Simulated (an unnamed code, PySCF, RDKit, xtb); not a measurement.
# Which structure has the formula CHBrI+?, part 2 of 2

Task: start from the formula CHBrI+ (charge +1), draw up candidate structures, narrow them down in stages, and characterise the one that lies lowest at 298.15 K.

xtb, the unnamed code and PySCF; isolated molecules. The steps go on from the part before.

**13. Frequencies after a tight-binding relaxation (GFN2-xTB)**

Contents of start.xyz:

```xyz
4
c285
C      0.227764     0.127694    -0.397127
Br     1.631461    -0.681359    -1.134372
I      0.248100     1.283026     1.202523
H     -0.732125    -0.037150    -0.883803
```

Started as:

```console
$ xtb start.xyz --gfn 2 --ohess tight --chrg 1
```

The program printed (excerpt; [...] marks lines left out):

```text
* xtb version 6.7.1
[...]
          :  # basis functions                  25          :
[...]
          :  # electrons                        18          :
[...]
          :  Hamiltonian                  GFN2-xTB          :
[...]
          :  net charge                          1          :
          :  unpaired electrons                  0          :
[...]
   *** convergence criteria satisfied after 16 iterations ***
[...]
   *** GEOMETRY OPTIMIZATION CONVERGED AFTER 6 ITERATIONS ***
[...]
   *** convergence criteria satisfied after 3 iterations ***
[...]
         ::                     SUMMARY                     ::
         :::::::::::::::::::::::::::::::::::::::::::::::::::::
         :: total energy              -9.970972749134 Eh    ::
         :: gradient norm              0.000150926299 Eh/a0 ::
         :: HOMO-LUMO gap              1.629291786920 eV    ::
         ::.................................................::
         :: SCC energy               -10.017740555564 Eh    ::
         :: -> isotropic ES            0.126456928435 Eh    ::
         :: -> anisotropic ES         -0.000535226593 Eh    ::
         :: -> anisotropic XC          0.004326943184 Eh    ::
         :: -> dispersion             -0.002474909285 Eh    ::
         :: repulsion energy           0.046767806430 Eh    ::
         :: add. restraining           0.000000000000 Eh    ::
         :: total charge               1.000000000000 e     ::
         :::::::::::::::::::::::::::::::::::::::::::::::::::::
[...]
         9        2.0000           -0.6807431             -18.5240 (HOMO)
        10                         -0.6208679             -16.8947 (LUMO)
[...]
     #   Z          covCN         q      C6AA      α(0)
Molecule has the following symmetry elements: (sigma)
It seems to be the Cs point group
     1   6 C        2.807     0.117    25.421     8.260
     2  35 Br       1.262     0.307   176.794    21.439
     3  53 I        1.308     0.356   347.013    32.157
     4   1 H        0.931     0.221     0.999     1.563
[...]
          | TOTAL ENERGY               -9.970972749133 Eh   |
          | TOTAL ENTHALPY             -9.951739891438 Eh   |
          | TOTAL FREE ENERGY          -9.986041130114 Eh   |
          | GRADIENT NORM               0.000151093441 Eh/α |
[...]
```

**14. Electronic excitations (TD-B3LYP/def2-SVPD)**

An in-house driver calls PySCF's response routines at TD-B3LYP/def2-SVPD; it has no typed input.

The program printed:

```text
coarse grid: 23016 points
cycle   1  E = -2905.6675469646  dE = -2.756e+01  |g| = 3.860e+00  |ddm| = 1.077e+01
cycle   2  E = -2885.9959741909  dE =  1.967e+01  |g| = 7.420e+00  |ddm| = 1.184e+01
cycle   3  E = -2909.8227435904  dE = -2.383e+01  |g| = 8.677e-01  |ddm| = 6.462e+00
cycle   4  E = -2909.7086525139  dE =  1.141e-01  |g| = 9.739e-01  |ddm| = 2.058e+00
cycle   5  E = -2909.9222561021  dE = -2.136e-01  |g| = 4.183e-01  |ddm| = 1.264e+00
cycle   6  E = -2909.9865541954  dE = -6.430e-02  |g| = 4.829e-02  |ddm| = 6.091e-01
cycle   7  E = -2909.9866346344  dE = -8.044e-05  |g| = 3.102e-02  |ddm| = 1.169e-01
cycle   8  E = -2909.9870213650  dE = -3.867e-04  |g| = 2.211e-03  |ddm| = 5.596e-02
cycle   9  E = -2909.9870220833  dE = -7.183e-07  |g| = 1.359e-03  |ddm| = 5.044e-03
final grid: 43704 points
cycle  10  E = -2909.9870271896  dE =  2.330e-06  |g| = 2.818e-03  |ddm| = 6.441e-03
cycle  11  E = -2909.9870143293  dE =  1.286e-05  |g| = 6.654e-03  |ddm| = 1.345e-02
cycle  12  E = -2909.9870301683  dE = -1.584e-05  |g| = 6.718e-04  |ddm| = 8.907e-03
cycle  13  E = -2909.9870303087  dE = -1.404e-07  |g| = 1.094e-04  |ddm| = 8.939e-04
cycle  14  E = -2909.9870303119  dE = -3.176e-09  |g| = 8.486e-06  |ddm| = 1.346e-04
cycle  15  E = -2909.9870303119  dE = -2.183e-11  |g| = 2.433e-06  |ddm| = 1.491e-05
converged SCF energy = -2909.9870303119

Static polarisability (au): isotropic 62.432, principal 41.043 47.640 98.612

Singlet excitations
state   eV       nm        f      main configurations
  1   2.4307    510.1   0.00002   H->L 1.00
  2   3.1178    397.7   0.00018   H-2->L 1.00
  3   4.0570    305.6   0.17847   H-1->L 0.93
  4   5.3827    230.3   0.01687   H->L+1 0.96
  5   5.8039    213.6   0.00043   H-1->L+1 0.99
  6   6.2049    199.8   0.05404   H-3->L 0.85, H-2->L+1 0.09
  7   6.3281    195.9   0.05100   H-2->L+1 0.85, H-3->L 0.09
  8   6.6276    187.1   0.00061   H-4->L 0.99

Triplet excitations (Tamm-Dancoff, eV): 2.1504 2.3557 2.8084
```

The roots found:

```tsv
excited state	energy (eV)	strength
1	2.431	0.0000
2	3.118	0.0002
3	4.057	0.1785
4	5.383	0.0169
5	5.804	0.0004
6	6.205	0.0540
7	6.328	0.0510
8	6.628	0.0006
```

**15. One electron fewer at the same geometry (PBE0/def2-TZVPD)**

Contents of input.yaml:

```yaml
crystal:
  periodic: [false, false, false]
  atoms:
    - {symbol: C, position_ang: [0.227764, 0.127694, -0.397127]}
    - {symbol: Br, position_ang: [1.631461, -0.681359, -1.134372]}
    - {symbol: I, position_ang: [0.248100, 1.283026, 1.202523]}
    - {symbol: H, position_ang: [-0.732125, -0.037150, -0.883803]}
basis:
  gaussian: {orbitals: def2-TZVPD}
hamiltonian: {xc: pbe0}
magnetization: {spin_polarized: true, initial_magnetization: 1}
total_charge: 2
```

Started as:

```console
$ dft run input.yaml --threads 2 --pin off --max-ram 4350MiB --events-out events.jsonl --progress --plain --runs-dir runs
```

The program printed:

```text
Warning: RAYON_NUM_THREADS=2 ignored (pool sized by the plan → 2); use --threads N
[... 2 set-up lines as earlier in the session ...]
  parameter a = 0.25
  parameter kappa = 0.804
  parameter beta = 0.06672455060314922
  exchange = (1 - a)*pbe_x(kappa = kappa, mu = beta*pi^2/3) + a*exact_x
  correlation = pbe_c(beta = beta)
1156 factors; their error is unknown
mean field evaluation 1: about -79136.3442 eV, gradient 7.4e1 eV
mean field evaluation 2: about -79070.5388 eV, gradient 1.3e2 eV
mean field evaluation 4: about -79165.3763 eV, gradient 8.5e0 eV
mean field evaluation 8: about -79165.7865 eV, gradient 8.6e-1 eV
mean field evaluation 16: about -79166.3550 eV, gradient 1.5e-2 eV
mean field evaluation 32: about -79166.3550 eV, gradient 2.3e-5 eV
mean field -79166.35498139 eV, -2909.3098846833 hartree, gradient 1.8e-5 eV, S^2 0.755923; 4 other end points of the search recorded, 0 dependent functions left out
reference -79166.35500686 eV, -2909.3098856193 hartree; 33, 32 occupied and 129, 130 virtual orbitals, 1156 factors
Total energy: -79166.35500686 eV, -2909.3098856193 hartree
```

Run time: 27 s. Hardware: 2 threads of Intel Xeon at 2.50GHz (Skylake/Cascade Lake), shared host; peak memory 0.81 GiB.

Difference from the parent: 16.01 eV.

**16. One electron more at the same geometry (PBE0/def2-TZVPD)**

Contents of input.yaml:

```yaml
basis:
  gaussian: {orbitals: def2-TZVPD}
crystal:
  periodic: [false, false, false]
  atoms:
    - symbol: C
      position_ang: [0.227764, 0.127694, -0.397127]
    - symbol: Br
      position_ang: [1.631461, -0.681359, -1.134372]
    - symbol: I
      position_ang: [0.248100, 1.283026, 1.202523]
    - symbol: H
      position_ang: [-0.732125, -0.037150, -0.883803]
hamiltonian: {xc: {name: PBE0}}
magnetization: {spin_polarized: true, initial_magnetization: 1}
scf: {lower_state_search: "off"}
```

Started as:

```console
$ dft run input.yaml --threads 2 --pin off --max-ram 4350MiB --events-out events.jsonl --progress --plain --runs-dir runs
```

The program printed (excerpt; [...] marks lines left out):

```text
Warning: RAYON_NUM_THREADS=2 ignored (pool sized by the plan → 2); use --threads N
[... 2 set-up lines as earlier in the session ...]
[...]
1156 factors; their error is unknown
[...]
mean field -79190.20953796 eV, -2910.1865234682 hartree, gradient 3.0e-6 eV, S^2 0.757085; 0 other end points of the search recorded, 0 dependent functions left out
reference -79190.20957307 eV, -2910.1865247582 hartree; 34, 33 occupied and 128, 129 virtual orbitals, 1156 factors
Total energy: -79190.20957307 eV, -2910.1865247582 hartree
Checks for a lower state left out: stability, starts, cluster_reference, orbital_swaps, neighbouring_geometries, increment
```

Wall time 6.9 s (2 threads of Intel Xeon at 2.50GHz (Skylake/Cascade Lake), shared host); peak memory 0.49 GiB.

Parent less the species with the added electron: 7.84 eV.

**17. The triplet at the same geometry (PBE0/def2-TZVPD)**

Contents of input.yaml:

```yaml
crystal:
  periodic: [false, false, false]
  atoms:
    - {symbol: C, position_ang: [0.227764, 0.127694, -0.397127]}
    - {symbol: Br, position_ang: [1.631461, -0.681359, -1.134372]}
    - {symbol: I, position_ang: [0.248100, 1.283026, 1.202523]}
    - {symbol: H, position_ang: [-0.732125, -0.037150, -0.883803]}
basis:
  gaussian:
    orbitals: def2-TZVPD
total_charge: 1
hamiltonian:
  xc: pbe0
magnetization:
  spin_polarized: true
  initial_magnetization: 2
```

Started as:

```console
$ dft run input.yaml --threads 2 --pin off --max-ram 4350MiB --events-out events.jsonl --progress --plain --runs-dir runs
```

The program printed (excerpt; [...] marks lines left out):

```text
Warning: RAYON_NUM_THREADS=2 ignored (pool sized by the plan → 2); use --threads N
[... 7 set-up lines as earlier in the session ...]
1156 factors; their error is unknown
mean field evaluation 1: about -79165.4881 eV, gradient 5.3e1 eV
mean field evaluation 2: about -79111.9006 eV, gradient 9.9e1 eV
mean field evaluation 4: about -79179.2973 eV, gradient 7.9e0 eV
mean field evaluation 8: about -79179.5901 eV, gradient 1.8e-1 eV
mean field evaluation 16: about -79180.1383 eV, gradient 2.9e-2 eV
mean field evaluation 32: about -79180.1383 eV, gradient 7.6e-6 eV
mean field -79180.13830308 eV, -2909.8164124128 hartree, gradient 7.6e-6 eV, S^2 2.009287; 5 other end points of the search recorded, 0 dependent functions left out
reference -79180.13832898 eV, -2909.8164133645 hartree; 34, 32 occupied and 128, 130 virtual orbitals, 1156 factors
Total energy: -79180.13832898 eV, -2909.8164133645 hartree
```

Run time: 37 s. Hardware: 2 threads of Intel Xeon at 2.50GHz (Skylake/Cascade Lake), shared host; peak memory 0.82 GiB.

It lies 2.23 eV above the singlet.

**18. Stability of the closed-shell solution (PBE0/def2-SVP)**

Contents of input.py:

```python
# Br[CH+]I
from pyscf import gto, dft

mol = gto.M(
    atom='C 0.227764 0.127694 -0.397127; Br 1.631461 -0.681359 -1.134372; I 0.248100 1.283026 1.202523; H -0.732125 -0.037150 -0.883803',
    ecp={'I': 'def2-svp'},
    max_memory=3100,
    spin=0,
    charge=1,
    verbose=3,
    basis='def2-svp',
)

myscf = dft.RKS(mol, xc='pbe0')
myscf = myscf.density_fit(auxbasis='def2-universal-jkfit')
myscf.grids.level = 3
myscf.max_cycle = 100
myscf.kernel()
if not myscf.converged:
    myscf = myscf.newton().run(myscf.mo_coeff, myscf.mo_occ)

energy = myscf.e_tot
print('E = %.10f Eh' % energy)
mo_i, mo_e, stable_i, stable_e = myscf.stability(internal=True, external=True, return_status=True)
print('stable: internal', stable_i, 'external', stable_e)
```

Started as:

```console
$ OMP_NUM_THREADS=2 python input.py
```

The program printed:

```text
converged SCF energy = -2909.52818277087
E = -2909.5281827709 Eh
<class 'pyscf.df.df_jk.DFRKS'> wavefunction is stable in the internal stability analysis
<class 'pyscf.df.df_jk.DFRKS'> wavefunction is stable in the real -> complex stability analysis
<class 'pyscf.df.df_jk.DFRKS'> wavefunction is stable in the RHF/RKS -> UHF/UKS stability analysis
stable: internal True external True
```

**19. What came out**

The summary covers parts 1 to 2.

| quantity | value |
| --- | --- |
| lowest structure found | Br[CH+]I, singlet, Cs |
| next finalist | [Br][CH][I] ‡, triplet, 46.2 kcal/mol higher in G |
| share at equilibrium, among the finalists | 100.0 % |
| funnel | 11 starts, 6 minima at GFN2-xTB, 6 screening runs, 3 relaxed, 3 ranked |
| harmonic wavenumbers, lowest and highest (PBE0-D4/def2-TZVP) | 182 and 3174 cm⁻¹ |
| rotational constants, same geometry | 1.456, 0.03044, 0.02982 cm⁻¹ |
| HOMO energy (PBE0/def2-TZVPD) | -13.79 eV |
| LUMO energy (PBE0/def2-TZVPD) | -9.74 eV |
| HOMO–LUMO gap (PBE0/def2-TZVPD) | 4.05 eV |
| lowest excitation (TD-B3LYP/def2-SVPD) | 2.43 eV (f = 0.000) |
| strongest of the states computed, same level | 4.06 eV (f = 0.178) |
| lowest triplet excitation, same level, Tamm-Dancoff | 2.15 eV |
| vertical ionisation energy | 16.01 eV |
| vertical recombination energy (electron added) | 7.84 eV |
| vertical triplet less singlet | +2.23 eV |

The lowest structure found is `Br[CH+]I`. Among the finalists first place is clear (46.2 kcal/mol); structures outside the list aren't covered. r2SCAN-D4/def2-SVP, PBE0-D4/def2-TZVP, HF/def2-TZVPP and MP2/def2-TZVPP already put its bonding pattern lowest among the structures in one piece. Spin-orbit coupling, which matters for elements this heavy, is left out. The search is not exhaustive (a finite list of starts, one conformer a finalist), so a lower isomer can't be ruled out.

‡ marks the bonded skeleton alone, with all bonds drawn single: no Lewis structure was assigned that passes a check against the bond lengths.
